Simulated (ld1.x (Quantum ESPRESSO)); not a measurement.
# A TM potential for Sm, from input to tests, part 2 of 2

Task: generate the file, and judge it by its errors in other configurations, its logarithmic derivatives, its ghosts and its cutoff.

ld1.x (Quantum ESPRESSO) 7.5; PBE, scalar-relativistic. The steps go on from the part before.

### Step 3. Configuration tests

Input file Sm.test.in:

```
 &input
   title='Sm', zed=62., rel=1, dft='PBE', iswitch=2,
   config='[Xe] 4f6 5d0 6s2 6p0'
 /
 &test
   file_pseudo='Sm.UPF', nconf=8,
   configts(1)='4f6 5s2 5p6 5d0 6s2 6p0',
   configts(2)='4f6 5s2 5p6 5d0 6s1 6p0',
   configts(3)='4f6 5s2 5p6 5d0 6s0 6p0',
   configts(4)='4f5 5s2 5p6 5d0 6s0 6p0',
   configts(5)='4f5 5s2 5p6 5d1 6s1 6p0',
   configts(6)='4f6 5s2 5p6 5d0 6s0 6p1',
   configts(7)='4f6 5s1 5p6 5d0 6s2 6p0',
   configts(8)='4f6 5s2 5p6 5d1 6s0 6p0'
 /
```

On the command line:

```console
$ ld1.x < Sm.test.in > Sm.test.out
```

Sm.test.out, the pseudopotential blocks, each with the warnings that came before it:

```text
     Warning: n=4, l=3 expected 0 nodes, found 1
     ---------------------- Testing the pseudopotential ----------------------

     Sm
     scalar relativistic calculation

     atomic number is 62.00   valence charge is 16.00
     dft =PBE   lsd =0 sic =0 latt =0  beta=0.20 tr2=1.0E-14
     mesh =1259 r(mesh) =  99.27220 xmin = -7.00 dx = 0.01250

     n l     nl             e AE (Ry)        e PS (Ry)    De AE-PS (Ry)
     4 3     4F   1( 6.00)       -0.18154       -0.18154       -0.00001
     1 0     5S   1( 2.00)       -3.18018       -3.18018        0.00000
     2 1     5P   1( 6.00)       -1.70739       -1.70739        0.00001
     3 2     5D   1( 0.00)       -0.12361       -0.12361       -0.00000
     2 0     6S   1( 2.00)       -0.26329       -0.28707        0.02378  !
     3 1     6P   1( 0.00)       -0.08879       -0.08963        0.00085

     eps = 8.6E-15  iter = 15

     Etot =  -20854.432852 Ry,  -10427.216426 Ha, -283739.013644 eV
     Etotps =  -160.170640 Ry,     -80.085320 Ha,   -2179.232572 eV

     Ekin =     153.569837 Ry,      76.784918 Ha,    2089.424070 eV
     Encl =    -326.649469 Ry,    -163.324734 Ha,   -4444.292433 eV
     Ehrt =     147.397240 Ry,      73.698620 Ha,    2005.441612 eV
     Ecxc =     -18.274999 Ry,      -9.137500 Ha,    -248.644034 eV
     Epseu=    -116.213248 Ry,     -58.106624 Ha,   -1581.161786 eV

     ---------------------- End of pseudopotential test ----------------------

     ---------------------- Testing the pseudopotential ----------------------

     Sm
     scalar relativistic calculation

     atomic number is 62.00   valence charge is 16.00
     dft =PBE   lsd =0 sic =0 latt =0  beta=0.20 tr2=1.0E-14
     mesh =1259 r(mesh) =  99.27220 xmin = -7.00 dx = 0.01250

     n l     nl             e AE (Ry)        e PS (Ry)    De AE-PS (Ry)
     4 3     4F   1( 6.00)       -0.62951       -0.65306        0.02355  !
     1 0     5S   1( 2.00)       -3.63292       -3.65447        0.02155  !
     2 1     5P   1( 6.00)       -2.15899       -2.17954        0.02055  !
     3 2     5D   1( 0.00)       -0.52929       -0.54373        0.01445  !
     2 0     6S   1( 1.00)       -0.61881       -0.66210        0.04329  !
     3 1     6P   1( 0.00)       -0.39011       -0.39889        0.00878  !

     eps = 7.8E-15  iter = 15

     Etot =  -20853.995804 Ry,  -10426.997902 Ha, -283733.067302 eV
     Etotps =  -159.700511 Ry,     -79.850255 Ha,   -2172.836141 eV
     dEtot_ae =       0.437048 Ry
     dEtot_ps =       0.470129 Ry,   Delta E=      -0.033081 Ry

     Ekin =     154.119466 Ry,      77.059733 Ha,    2096.902160 eV
     Encl =    -319.043176 Ry,    -159.521588 Ha,   -4340.803549 eV
     Ehrt =     140.137572 Ry,      70.068786 Ha,    1906.668797 eV
     Ecxc =     -17.984905 Ry,      -8.992452 Ha,    -244.697094 eV
     Epseu=    -116.929468 Ry,     -58.464734 Ha,   -1590.906455 eV

     ---------------------- End of pseudopotential test ----------------------

     ---------------------- Testing the pseudopotential ----------------------

     Sm
     scalar relativistic calculation

     atomic number is 62.00   valence charge is 16.00
     dft =PBE   lsd =0 sic =0 latt =0  beta=0.20 tr2=1.0E-14
     mesh =1259 r(mesh) =  99.27220 xmin = -7.00 dx = 0.01250

     n l     nl             e AE (Ry)        e PS (Ry)    De AE-PS (Ry)
     4 3     4F   1( 6.00)       -1.15469       -1.21365        0.05896  !
     1 0     5S   1( 2.00)       -4.16337       -4.21504        0.05168  !
     2 1     5P   1( 6.00)       -2.68503       -2.73305        0.04801  !
     3 2     5D   1( 0.00)       -1.00111       -1.03620        0.03509  !
     2 0     6S   1( 0.00)       -1.01278       -1.08536        0.07258  !
     3 1     6P   1( 0.00)       -0.72086       -0.74361        0.02275  !

     eps = 4.7E-15  iter = 22

     Etot =  -20853.180749 Ry,  -10426.590375 Ha, -283721.977913 eV
     Etotps =  -158.828496 Ry,     -79.414248 Ha,   -2160.971780 eV
     dEtot_ae =       1.252103 Ry
     dEtot_ps =       1.342143 Ry,   Delta E=      -0.090040 Ry

     Ekin =     154.849636 Ry,      77.424818 Ha,    2106.836627 eV
     Encl =    -310.027942 Ry,    -155.013971 Ha,   -4218.145033 eV
     Ehrt =     132.031036 Ry,      66.015518 Ha,    1796.373752 eV
     Ecxc =     -17.664679 Ry,      -8.832339 Ha,    -240.340201 eV
     Epseu=    -118.016547 Ry,     -59.008274 Ha,   -1605.696925 eV

     ---------------------- End of pseudopotential test ----------------------

     ---------------------- Testing the pseudopotential ----------------------

     Sm
     scalar relativistic calculation

     atomic number is 62.00   valence charge is 16.00
     dft =PBE   lsd =0 sic =0 latt =0  beta=0.20 tr2=1.0E-14
     mesh =1259 r(mesh) =  99.27220 xmin = -7.00 dx = 0.01250

     n l     nl             e AE (Ry)        e PS (Ry)    De AE-PS (Ry)
     4 3     4F   1( 5.00)       -2.38289       -2.43946        0.05657  !
     1 0     5S   1( 2.00)       -5.22437       -5.29346        0.06909  !
     2 1     5P   1( 6.00)       -3.67476       -3.72766        0.05290  !
     3 2     5D   1( 0.00)       -1.79694       -1.83049        0.03354  !
     2 0     6S   1( 0.00)       -1.61280       -1.74400        0.13119  !
     3 1     6P   1( 0.00)       -1.23667       -1.26990        0.03324  !

     eps = 3.5E-16  iter = 16

     Etot =  -20851.428368 Ry,  -10425.714184 Ha, -283698.135557 eV
     Etotps =  -157.018985 Ry,     -78.509493 Ha,   -2136.352127 eV
     dEtot_ae =       3.004484 Ry
     dEtot_ps =       3.151655 Ry,   Delta E=      -0.147171 Ry

     Ekin =     140.511563 Ry,      70.255781 Ha,    1911.757206 eV
     Encl =    -292.102049 Ry,    -146.051024 Ha,   -3974.250838 eV
     Ehrt =     116.809111 Ry,      58.404556 Ha,    1589.268918 eV
     Ecxc =     -16.439167 Ry,      -8.219583 Ha,    -223.666257 eV
     Epseu=    -105.798444 Ry,     -52.899222 Ha,   -1439.461156 eV

     ---------------------- End of pseudopotential test ----------------------

     ---------------------- Testing the pseudopotential ----------------------

     Sm
     scalar relativistic calculation

     atomic number is 62.00   valence charge is 16.00
     dft =PBE   lsd =0 sic =0 latt =0  beta=0.20 tr2=1.0E-14
     mesh =1259 r(mesh) =  99.27220 xmin = -7.00 dx = 0.01250

     n l     nl             e AE (Ry)        e PS (Ry)    De AE-PS (Ry)
     4 3     4F   1( 5.00)       -1.04101       -1.05191        0.01090  !
     1 0     5S   1( 2.00)       -3.88984       -3.91773        0.02790  !
     2 1     5P   1( 6.00)       -2.36624       -2.38060        0.01436  !
     3 2     5D   1( 1.00)       -0.62537       -0.63078        0.00541  !
     2 0     6S   1( 1.00)       -0.66285       -0.72162        0.05876  !
     3 1     6P   1( 0.00)       -0.41510       -0.42337        0.00827  !

     eps = 1.7E-15  iter = 21

     Etot =  -20853.741612 Ry,  -10426.870806 Ha, -283729.608843 eV
     Etotps =  -159.441084 Ry,     -79.720542 Ha,   -2169.306463 eV
     dEtot_ae =       0.691240 Ry
     dEtot_ps =       0.729556 Ry,   Delta E=      -0.038315 Ry

     Ekin =     140.960959 Ry,      70.480480 Ha,    1917.871553 eV
     Encl =    -314.691207 Ry,    -157.345603 Ha,   -4281.591990 eV
     Ehrt =     135.952787 Ry,      67.976394 Ha,    1849.731905 eV
     Ecxc =     -17.442166 Ry,      -8.721083 Ha,    -237.312755 eV
     Epseu=    -104.221458 Ry,     -52.110729 Ha,   -1418.005177 eV

     ---------------------- End of pseudopotential test ----------------------

     ---------------------- Testing the pseudopotential ----------------------

     Sm
     scalar relativistic calculation

     atomic number is 62.00   valence charge is 16.00
     dft =PBE   lsd =0 sic =0 latt =0  beta=0.20 tr2=1.0E-14
     mesh =1259 r(mesh) =  99.27220 xmin = -7.00 dx = 0.01250

     n l     nl             e AE (Ry)        e PS (Ry)    De AE-PS (Ry)
     4 3     4F   1( 6.00)       -0.71809       -0.76860        0.05051  !
     1 0     5S   1( 2.00)       -3.72455       -3.76869        0.04414  !
     2 1     5P   1( 6.00)       -2.24856       -2.28913        0.04058  !
     3 2     5D   1( 0.00)       -0.59801       -0.62612        0.02811  !
     2 0     6S   1( 0.00)       -0.66973       -0.72558        0.05584  !
     3 1     6P   1( 1.00)       -0.43850       -0.45578        0.01728  !

     eps = 1.8E-15  iter = 19

     Etot =  -20853.765699 Ry,  -10426.882849 Ha, -283729.936558 eV
     Etotps =  -159.433776 Ry,     -79.716888 Ha,   -2169.207034 eV
     dEtot_ae =       0.667154 Ry
     dEtot_ps =       0.736863 Ry,   Delta E=      -0.069710 Ry

     Ekin =     154.818952 Ry,      77.409476 Ha,    2106.419147 eV
     Encl =    -317.247916 Ry,    -158.623958 Ha,   -4316.377786 eV
     Ehrt =     138.468716 Ry,      69.234358 Ha,    1883.962855 eV
     Ecxc =     -17.889137 Ry,      -8.944569 Ha,    -243.394109 eV
     Epseu=    -117.584391 Ry,     -58.792196 Ha,   -1599.817142 eV

     ---------------------- End of pseudopotential test ----------------------

     ---------------------- Testing the pseudopotential ----------------------

     Sm
     scalar relativistic calculation

     atomic number is 62.00   valence charge is 16.00
     dft =PBE   lsd =0 sic =0 latt =0  beta=0.20 tr2=1.0E-14
     mesh =1259 r(mesh) =  99.27220 xmin = -7.00 dx = 0.01250

     n l     nl             e AE (Ry)        e PS (Ry)    De AE-PS (Ry)
     4 3     4F   1( 6.00)       -1.03766       -1.02625       -0.01141  !
     1 0     5S   1( 1.00)       -4.00943       -3.99260       -0.01683  !
     2 1     5P   1( 6.00)       -2.49384       -2.48018       -0.01366  !
     3 2     5D   1( 0.00)       -0.73367       -0.72551       -0.00816  !
     2 0     6S   1( 2.00)       -0.73093       -0.77628        0.04535  !
     3 1     6P   1( 0.00)       -0.46223       -0.46261        0.00038

     eps = 6.3E-15  iter = 18

     Etot =  -20850.852002 Ry,  -10425.426001 Ha, -283690.293696 eV
     Etotps =  -156.595398 Ry,     -78.297699 Ha,   -2130.588925 eV
     dEtot_ae =       3.580850 Ry
     dEtot_ps =       3.575242 Ry,   Delta E=       0.005608 Ry

     Ekin =     158.748911 Ry,      79.374456 Ha,    2159.888973 eV
     Encl =    -312.155487 Ry,    -156.077743 Ha,   -4247.091759 eV
     Ehrt =     135.251416 Ry,      67.625708 Ha,    1840.189255 eV
     Ecxc =     -17.458241 Ry,      -8.729121 Ha,    -237.531475 eV
     Epseu=    -120.981996 Ry,     -60.490998 Ha,   -1646.043918 eV

     ---------------------- End of pseudopotential test ----------------------

     ---------------------- Testing the pseudopotential ----------------------

     Sm
     scalar relativistic calculation

     atomic number is 62.00   valence charge is 16.00
     dft =PBE   lsd =0 sic =0 latt =0  beta=0.20 tr2=1.0E-14
     mesh =1259 r(mesh) =  99.27220 xmin = -7.00 dx = 0.01250

     n l     nl             e AE (Ry)        e PS (Ry)    De AE-PS (Ry)
     4 3     4F   1( 6.00)       -0.50218       -0.55272        0.05054  !
     1 0     5S   1( 2.00)       -3.49816       -3.54162        0.04346  !
     2 1     5P   1( 6.00)       -2.03249       -2.07083        0.03834  !
     3 2     5D   1( 1.00)       -0.44386       -0.46905        0.02520  !
     2 0     6S   1( 0.00)       -0.56043       -0.60945        0.04901  !
     3 1     6P   1( 0.00)       -0.34764       -0.36307        0.01543  !

     eps = 5.4E-15  iter = 19

     Etot =  -20853.892443 Ry,  -10426.946222 Ha, -283731.661004 eV
     Etotps =  -159.570858 Ry,     -79.785429 Ha,   -2171.072131 eV
     dEtot_ae =       0.540409 Ry
     dEtot_ps =       0.599781 Ry,   Delta E=      -0.059372 Ry

     Ekin =     154.695378 Ry,      77.347689 Ha,    2104.737847 eV
     Encl =    -321.128753 Ry,    -160.564377 Ha,   -4369.179271 eV
     Ehrt =     141.733079 Ry,      70.866539 Ha,    1928.376777 eV
     Ecxc =     -18.141203 Ry,      -9.070602 Ha,    -246.823641 eV
     Epseu=    -116.729359 Ry,     -58.364680 Ha,   -1588.183843 eV

     ---------------------- End of pseudopotential test ----------------------
```

Energies count from the reference configuration 4f6 5s2 5p6 5d0 6s2 6p0; the error is all-electron less pseudo. The frozen-core shift comes from a second all-electron run, not shown, with the core orbitals held at their reference shape; it is that run's ΔE less the relaxed one.

```tsv
valence configuration	charge	ΔE all-electron (eV)	error AE − PS (meV)	frozen-core shift (meV)
4f6 5s2 5p6 5d0 6s1 6p0	+1	5.946	-450	+2.6
4f6 5s2 5p6 5d0 6s0 6p0	+2	17.036	-1225	+7.0
4f5 5s2 5p6 5d0 6s0 6p0	+3	40.878	-2002	+67
4f5 5s2 5p6 5d1 6s1 6p0	+1	9.405	-521	+70
4f6 5s2 5p6 5d0 6s0 6p1	+1	9.077	-948	+3.8
4f6 5s1 5p6 5d0 6s2 6p0	+1	48.720	+76	+34
4f6 5s2 5p6 5d1 6s0 6p0	+1	7.353	-808	+3.8
```

### Step 4. Logarithmic derivatives

Taken from the files of the generation run. The phase is arctan(r·u′/u) with u = r·R, unwrapped, with energies in Ry. A pole is an energy at which the radial function vanishes at the test radius. The pseudo phase is shifted by a multiple of π to meet the all-electron one at the reference energy. Levels narrower than the energy grid can be missing from the poles. The last column is the largest difference on the grid between −1 and +1 Ry.

```tsv
channel	radius (bohr)	reference (Ry)	poles AE	poles PS	window around the reference with phases within 0.05 rad (Ry)	largest difference near zero (rad)
s	3.55	-3.18	-3.17, 1.19	-3.17, 0.89, 4.77	below -0.6	0.253
p	3.55	-1.71	-1.66, 2.12	-1.66, 2.05	below 0.3	0.053
d	3.55	-0.12	0.30, 3.83	0.30, 3.84	the whole range	0.001
f	3.55	-0.18	-0.16, 2.40	-0.16, 2.41	below 3.6	0.013
```

Phases (rad) along the scan:

```
E (Ry)    s AE    s PS    d AE    d PS
 -5.00   1.435   1.435   1.444   1.444
 -4.48   1.426   1.426   1.436   1.436
 -3.96   1.413   1.413   1.427   1.427
 -3.44   1.391   1.391   1.417   1.417
 -2.92  -1.742  -1.742   1.403   1.403
 -2.40  -1.775  -1.775   1.384   1.384
 -1.88  -1.815  -1.815   1.357   1.357
 -1.36  -1.882  -1.885   1.313   1.313
 -0.84  -2.040  -2.058   1.215   1.215
 -0.32  -2.767  -3.006   0.648   0.648
  0.20  -4.301  -4.423  -1.499  -1.499
  0.72  -4.609  -4.671  -1.746  -1.746
  1.24  -4.721  -4.783  -1.988  -1.986
  1.76  -4.796  -4.894  -3.070  -3.049
  2.28  -4.878  -5.144  -4.331  -4.327
  2.80  -5.023  -6.764  -4.564  -4.562
  3.32  -5.573  -7.595  -4.656  -4.655
  3.84  -7.241  -7.747  -4.713  -4.713
  4.36  -7.619  -7.816  -4.760  -4.760
  4.88  -7.731  -7.863  -4.812  -4.813
```

### Step 5. Cutoff and ghost test in a Bessel basis

A separate test, outside the generator: the pseudo-atom's Hamiltonian at the reference potential is diagonalised in spherical Bessel functions j_l(qr) that vanish at 20 bohr, with q² up to the cutoff.

All-electron valence levels (Ry): 5p -1.7074, 6p -0.0888, 5d -0.1236, 4f -0.1815, 5s -3.1802, 6s -0.2633. The lowest levels of each channel (Ry) by cutoff; the last column sums, over occupied levels, occupation times the distance from the level at 400 Ry. A positive value at high cutoff is not a bound level.

```
cutoff (Ry)     p #1     p #2     d #1     f #1     s #1     s #2  Σ f·Δε (mRy)
          8  -1.6577  -0.0849  -0.1021   0.0911  -3.0223  -0.2752        2273.6
         25  -1.7049  -0.0893  -0.1236   0.0911  -3.1715  -0.2864        1669.2
         50  -1.7072  -0.0896  -0.1236   0.0911  -3.1799  -0.2870        1637.4
        100  -1.7074  -0.0896  -0.1236   0.0906  -3.1802  -0.2871        1633.0
        180  -1.7074  -0.0896  -0.1236  -0.1804  -3.1802  -0.2871           6.9
        300  -1.7074  -0.0896  -0.1236  -0.1815  -3.1802  -0.2871           0.3
        400  -1.7074  -0.0896  -0.1236  -0.1815  -3.1802  -0.2871           0.0
```

The sum stays within 10 mRy from 180 Ry and within 1 mRy from 300 Ry. The sum leaves out empty levels, which can need more. Ghost test: no level below the all-electron spectrum of its channel (p, d, f, s tested).

### Step 6. What came out

This closing draws on all 2 parts.

| quantity | value |
| --- | --- |
| cutoffs for 10 and 1 mRy, occupied levels | 180 Ry and 300 Ry |
| bound ghosts | none found |
| largest miss of a reference level | 324 meV (6s) |
| largest test error (AE − PS) | -2002 meV, for 4f5 5s2 5p6 5d0 6s0 6p0 |
| largest phase difference near zero energy, channels read | 0.253 rad |

Already in the reference configuration the 6s level is off by 324 meV; it has no partial wave or projector of its own. The worst unpolarised test, 4f5 5s2 5p6 5d0 6s0 6p0, is off by 2002 meV on 40.9 eV; by total energies transferability rates as poor. Freezing the core alone would shift it much less, so the error comes from the pseudisation. By its cutoff, 180 Ry for the looser tolerance, it is very hard. The slowest occupied level is 4f: taken alone it needs 200 Ry to come within 1 mRy, against 45 Ry for 5s. No bound ghost shows below the valence levels. Of the channels read, s scatters worst near zero energy, by up to 0.25 rad. These are tests on the free atom; a crystal test is still owed.

Run time: the calculation behind this took 2.8 s of wall time on one thread of Arm Neoverse V2. The machine was shared, so the time is rough.
